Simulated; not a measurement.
# C2H6GeOS: vertical spin-state energies, by script

Which spin state of C2H6GeOS lies lowest at this geometry? Aim: vertical spin-state energies, for C2H6GeOS, run from a script. SMILES: OC(S)=[CH][GeH3].

Computed with an electronic-structure code, driven from Python. Level of theory: r2SCAN0/def2-TZVP.

## Step 1: The system

Bond lengths: O1–C2 1.349 Å, C2–S3 1.796 Å, C2–C4 1.345 Å, C4–Ge5 1.934 Å, O1–H6 1.009 Å, S3–H7 1.466 Å, C4–H8 1.064 Å, Ge5–H9 1.559 Å, Ge5–H10 1.581 Å, Ge5–H11 1.546 Å. Angles: O1–C2–S3 119.2°, O1–C2–C4 122.4°, S3–C2–C4 118.3°, C2–O1–H6 129.0°, C2–S3–H7 91.1°, C2–C4–Ge5 121.9°, C2–C4–H8 120.2°, Ge5–C4–H8 117.4°, C4–Ge5–H9 113.3°, C4–Ge5–H10 108.7°, C4–Ge5–H11 110.5°, H9–Ge5–H10 106.7°, H9–Ge5–H11 109.1°, H10–Ge5–H11 108.2°.

No structure file is read: the coordinates are typed or built in the script.

## Step 2: The script

The input, c2h6geos_spin.py:

```python
"""Gap between spin states of C2H6GeOS at one geometry."""

import dft as az

BASIS = "def2-TZVP"
FUNCTIONAL = "r2scan0"

geometry_ang = [
    ("O", (-0.6904, 1.6063, -0.24)),
    ("C", (-0.1022, 0.6401, -0.9756)),
    ("S", (0.2917, 0.9681, -2.6968)),
    ("C", (0.2815, -0.5349, -0.446)),
    ("Ge", (-0.1832, -1.0415, 1.3616)),
    ("H", (-1.0134, 1.5694, 0.7157)),
    ("H", (1.6114, 1.4865, -2.3254)),
    ("H", (0.7431, -1.2724, -1.0585)),
    ("H", (-1.7116, -0.9456, 1.6561)),
    ("H", (0.5371, -0.0547, 2.3655)),
    ("H", (0.3013, -2.4783, 1.664)),
]
system = az.Crystal.molecule()
for symbol, xyz in geometry_ang:
    system = system.atom(symbol, xyz)

calculation = system.calculation().basis(gaussian=BASIS).functional(FUNCTIONAL)
found = {}
for unpaired in [0, 2]:
    rep = calculation.spin("collinear", total=unpaired).run(threads=1, pin="off").report
    s = unpaired / 2
    found[unpaired] = rep["free_energy_ev"]
    print(f"2S+1 = {unpaired + 1}: E = {found[unpaired]:.5f} eV, <S^2> = {abs(rep['mean_field']['state']['spin_squared']):.3f} (pure state {s * (s + 1):.2f})")
lowest = min(found, key=found.get)
for unpaired, e in found.items():
    print(f"multiplicity {unpaired + 1}: {(e - found[lowest]):.3f} eV above the lowest")
```

## Step 3: What the engine is handed

The package turns the script's settings into the engine's input (first run):

```yaml
crystal:
  periodic: [false, false, false]
  atoms:
    - { symbol: O, position_ang: [-0.6904, 1.6063, -0.24] }
    - { symbol: C, position_ang: [-0.1022, 0.6401, -0.9756] }
    - { symbol: S, position_ang: [0.2917, 0.9681, -2.6968] }
    - { symbol: C, position_ang: [0.2815, -0.5349, -0.446] }
    - { symbol: Ge, position_ang: [-0.1832, -1.0415, 1.3616] }
    - { symbol: H, position_ang: [-1.0134, 1.5694, 0.7157] }
    - { symbol: H, position_ang: [1.6114, 1.4865, -2.3254] }
    - { symbol: H, position_ang: [0.7431, -1.2724, -1.0585] }
    - { symbol: H, position_ang: [-1.7116, -0.9456, 1.6561] }
    - { symbol: H, position_ang: [0.5371, -0.0547, 2.3655] }
    - { symbol: H, position_ang: [0.3013, -2.4783, 1.664] }
basis:
  gaussian:
    orbitals: def2-TZVP
hamiltonian:
  xc: r2scan0
magnetization:
  spin_polarized: true
  initial_magnetization: 0.0
```

## Step 4: Launch

Started as:

```sh
> python c2h6geos_spin.py
```

The log of the run:

```text
2S+1 = 1: E = -71568.25987 eV, <S^2> = 0.000 (pure state 0.00)
2S+1 = 3: E = -71564.86992 eV, <S^2> = 2.017 (pure state 2.00)
multiplicity 1: 0.000 eV above the lowest
multiplicity 3: 3.390 eV above the lowest
```

It took 92 s on 1 thread of Arm Neoverse V1, shared host; peak memory 0.89 GiB.

## Step 5: Inputs of later runs

The engine's inputs for the other runs:

Run 2, against run 1:

```diff
@@ -22 +22 @@
-  initial_magnetization: 0.0
+  initial_magnetization: 2.0
```

## Step 6: Run by run

The 2 runs, in the order started:

```
run  2S+1  energy from run 1 (eV)  <S²>  SCF cycles  CPU time (s)
  1     1                  0.0000  0.00          22            45
  2     3                  3.3899  2.02          27            46
```

## Step 7: Summary of results

| quantity | value |
| --- | --- |
| runs compared | 2 |
| lowest | run 1 (2S+1 = 1) |
| next above it by | 3.390 eV |

What this shows: In order: multiplicity 1 (+0.00 eV) and multiplicity 3 (+3.39 eV), all at the one geometry. The geometry is a force-field or estimated start, not a minimum of this method, and the basis set is short of its limit. All parts are taken at fixed geometry, without zero-point energy.
